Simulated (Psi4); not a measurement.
**CH5Sb (SMILES [CH3][SbH2]) at FNO-CISD/def2-SVP (core potential, occ tolerance 3e-05)**

Aim: the energy change on altering one bond length of CH5Sb at FNO-CISD/def2-SVP (core potential, occ tolerance 3e-05), from 2 runs. 

The results are computed with Psi4 1.11.

### 1 The system as given

CH5Sb has 7 atoms, charge 0, and is taken as a singlet. As SMILES, `[CH3][SbH2]`. Geometry: relaxed at PBE0-D4/def2-TZVP.

Bond lengths: C1–Sb2 2.162 Å, C1–H3 1.090 Å, C1–H4 1.090 Å, C1–H5 1.088 Å, Sb2–H6 1.711 Å, Sb2–H7 1.711 Å. Angles: C1–Sb2–H6 94.2°, C1–Sb2–H7 94.2°, Sb2–C1–H3 108.7°, Sb2–C1–H4 108.7°, Sb2–C1–H5 111.0°, H6–Sb2–H7 91.2°, H3–C1–H4 108.9°, H3–C1–H5 109.8°, H4–C1–H5 109.7°.

### 2 The energy at FNO-CISD/def2-SVP (core potential, occ tolerance 3e-05)

The input, input.inp:

```
memory 1600 mb

molecule system {
  0 1
  C     -1.15367780    -0.90461190    -0.76496114
  Sb     1.26290397     0.33977276     2.28448991
  H     -0.83015669    -2.91301282    -1.08621458
  H     -3.11653632    -0.62701113    -0.20654707
  H     -0.76685086     0.14588686    -2.48895828
  H      0.77781127     3.48295422     1.70113146
  H      3.94215767     0.34733166     0.47451023
  units bohr
  no_reorient
  no_com
}

set {
  basis def2-SVP
  scf_type direct
  num_frozen_docc 5
  occ_tolerance 3e-05
}

e_tot, wfn = energy('fno-cisd', return_wfn=True)
```

On the command line:

```bash
psi4 -i input.inp -o input.out -n 1
```

input.out:

```text
Psi4 1.11 release

   => Loading Basis Set <=

    Name: DEF2-SVP
    Role: ORBITAL
    Keyword: BASIS

    !!!  WARNING: ECP capability is in beta. Please check occupations closely.  !!!

         ---------------------------------------------------------
                                   SCF
                              RHF Reference
                        1 Threads,   1525 MiB Core
         ---------------------------------------------------------

  ==> Geometry <==

    Molecular point group: c1
    Full point group: C1

    Geometry (in Bohr), charge = 0, multiplicity = 1:

[... 107 lines left out ...]
   @DF-RHF iter   3:  -279.97585628517697   -1.57521e-02   4.30334e-04 ADIIS/DIIS
[... 5 lines left out ...]
   @DF-RHF iter   9:  -279.97704177345230   -1.36248e-09   7.38467e-08 DIIS
[... 17 lines left out ...]
   @RHF iter  14:  -279.97704774099242   -3.09569e-10   7.20278e-08 DIIS
[... 36 lines left out ...]
    Nuclear Repulsion Energy =             74.4586244649232185
[... 19 lines left out ...]
 Dipole Z            :        -46.4893608           46.3474229           -0.1419380
[... 49 lines left out ...]
      * MP2 total energy:                   -280.253398561310
[... 98 lines left out ...]
  CISD transition energy:       -0.281738687269
[... 5 lines left out ...]
        OS SCS-MP2 correlation energy:          -0.261326117631
        SS SCS-MP2 correlation energy:          -0.019526351868
        SCS-MP2 correlation energy:             -0.280852469499
      * SCS-MP2 total energy:                 -280.257900210513

        OS MP2 correlation energy:              -0.217771764693
        SS MP2 correlation energy:              -0.058579055604
        MP2 correlation energy:                 -0.276350820296
      * MP2 total energy:                     -280.253398561310

        OS CISD correlation energy:             -0.231360811255
        SS CISD correlation energy:             -0.051918512096
        CISD correlation energy:                -0.283279324876
      * CISD total energy:                    -280.260327065890

  Total time for CISD iterations:       0.45 s (user)
                                        0.23 s (system)
                                           1 s (total)

  Time per iteration:                   0.04 s (user)
                                        0.02 s (system)
                                        0.09 s (total)

	total time  =          1 seconds =       0.02 minutes

    Psi4 run time: 0:00:04.49
```

Wall time 5.7 s (1 thread of Intel Xeon Platinum 8488C (Sapphire Rapids), shared host); peak memory 0.32 GiB.

### 3 The distorted shape at the same level

The input, ch5sb.json:

```json
{
  "schema_name": "qcschema_input",
  "schema_version": 1,
  "molecule": {
    "schema_name": "qcschema_molecule",
    "schema_version": 2,
    "symbols": ["C", "Sb", "H", "H", "H", "H", "H"],
    "geometry": [-1.18602235, -0.70381716, -0.73284335, 1.23055942, 0.5405675, 2.3166077, -0.83015669, -2.91301282, -1.08621458, -3.14888088, -0.42621639, -0.17442928, -0.79919541, 0.3466816, -2.45684049, 0.74546672, 3.68374896, 1.73324924, 3.90981312, 0.5481264, 0.50662802],
    "molecular_charge": 0,
    "molecular_multiplicity": 1,
    "fix_com": true,
    "fix_orientation": true
  },
  "driver": "energy",
  "model": {
    "method": "fno-cisd",
    "basis": "def2-SVP"
  },
  "keywords": {
    "scf_type": "direct",
    "num_frozen_docc": 5,
    "occ_tolerance": 3e-05
  }
}
```

On the command line:

```bash
psi4 --qcschema ch5sb.json -n 1 --memory 1600MB
```

stdout:

```text
Psi4 1.11 release

   => Loading Basis Set <=

    Name: DEF2-SVP
    Role: ORBITAL
    Keyword: BASIS

    !!!  WARNING: ECP capability is in beta. Please check occupations closely.  !!!

         ---------------------------------------------------------
                                   SCF
                              RHF Reference
                        1 Threads,   1525 MiB Core
         ---------------------------------------------------------

  ==> Geometry <==

    Molecular point group: c1
    Full point group: C1

    Geometry (in Bohr), charge = 0, multiplicity = 1:

[... 107 lines left out ...]
   @DF-RHF iter   3:  -279.96929508878640   -1.56008e-02   4.38145e-04 ADIIS/DIIS
[... 5 lines left out ...]
   @DF-RHF iter   9:  -279.97049381947517   -1.73549e-09   8.33654e-08 DIIS
[... 17 lines left out ...]
   @RHF iter  14:  -279.97049601157221   -4.02622e-10   1.07431e-07 DIIS
[... 36 lines left out ...]
    Nuclear Repulsion Energy =             74.0420083232489787
[... 19 lines left out ...]
 Dipole Z            :        -47.5345007           47.4073099           -0.1271908
[... 49 lines left out ...]
      * MP2 total energy:                   -280.247970470175
[... 98 lines left out ...]
  CISD transition energy:       -0.282548297132
[... 5 lines left out ...]
        OS SCS-MP2 correlation energy:          -0.262694320321
        SS SCS-MP2 correlation energy:          -0.019520841655
        SCS-MP2 correlation energy:             -0.282215161976
      * SCS-MP2 total energy:                 -280.252711173585

        OS MP2 correlation energy:              -0.218911933601
        SS MP2 correlation energy:              -0.058562524965
        MP2 correlation energy:                 -0.277474458566
      * MP2 total energy:                     -280.247970470175

        OS CISD correlation energy:             -0.232458937220
        SS CISD correlation energy:             -0.051630378504
        CISD correlation energy:                -0.284089317440
      * CISD total energy:                    -280.254585329049

  Total time for CISD iterations:       0.45 s (user)
                                        0.23 s (system)
                                           1 s (total)

  Time per iteration:                   0.04 s (user)
                                        0.02 s (system)
                                        0.09 s (total)

	total time  =          1 seconds =       0.02 minutes

    Psi4 run time: 0:00:04.66
```

The result, in JSON:

```text
{
 "driver": "energy",
 "model": {
  "method": "fno-cisd",
  "basis": "def2-SVP"
 },
 "success": true,
 "return_result": -280.2545853290492,
 "properties": {
  "calcinfo_nbasis": 65,
  "calcinfo_nmo": 65,
  "calcinfo_nalpha": 17,
  "calcinfo_nbeta": 17,
  "calcinfo_natom": 7,
  "nuclear_repulsion_energy": 74.04200832324898,
  "return_energy": -280.2545853290492,
  "scf_one_electron_energy": -620.9493708870175,
  "scf_two_electron_energy": 266.93686655215936,
  "scf_dipole_moment": [-0.19370998753337787, -0.11798760913059603, -0.12719075403956737],
  "scf_total_energy": -279.97049601160916,
  "scf_iterations": 16,
  "mp2_same_spin_correlation_energy": -0.05856252496535174,
  "mp2_opposite_spin_correlation_energy": -0.21891193360080716,
  "mp2_singles_energy": 0.0,
  "mp2_doubles_energy": -0.2774744585661589,
  "mp2_correlation_energy": -0.2774744585661589,
  "mp2_total_energy": -280.2479704701753
 }
}
```

Run time: 5.7 s. Hardware: 1 thread of Intel Xeon Platinum 8488C (Sapphire Rapids), shared host; peak memory 0.33 GiB.

### 4 Results

At FNO-CISD/def2-SVP (core potential, occ tolerance 3e-05), 5 core orbitals frozen:

| quantity | value |
| --- | --- |
| first shape: total energy | -280.26033 Eh |
| first shape: HOMO energy (Hartree–Fock orbitals) | -9.22 eV |
| first shape: LUMO energy (Hartree–Fock orbitals) | 3.24 eV |
| first shape: HOMO–LUMO gap (Hartree–Fock orbitals) | 12.46 eV |
| first shape: correlation energy (5 core orbitals frozen) | -283.3 mEh |
| distorted shape: total energy | -280.25459 Eh |
| distorted shape: HOMO energy (Hartree–Fock orbitals) | -9.24 eV |
| distorted shape: LUMO energy (Hartree–Fock orbitals) | 3.23 eV |
| distorted shape: HOMO–LUMO gap (Hartree–Fock orbitals) | 12.47 eV |
| distorted shape: correlation energy (5 core orbitals frozen) | -284.1 mEh |
| energy change with the C1–H3 bond stretched from 1.090 to 1.199 Å | 0.156 eV |

**Reading.** With the C1–H3 bond stretched from 1.090 to 1.199 Å the energy rises by 0.16 eV (15.1 kJ/mol). The first shape isn't relaxed at this level, so the change isn't measured from a minimum.
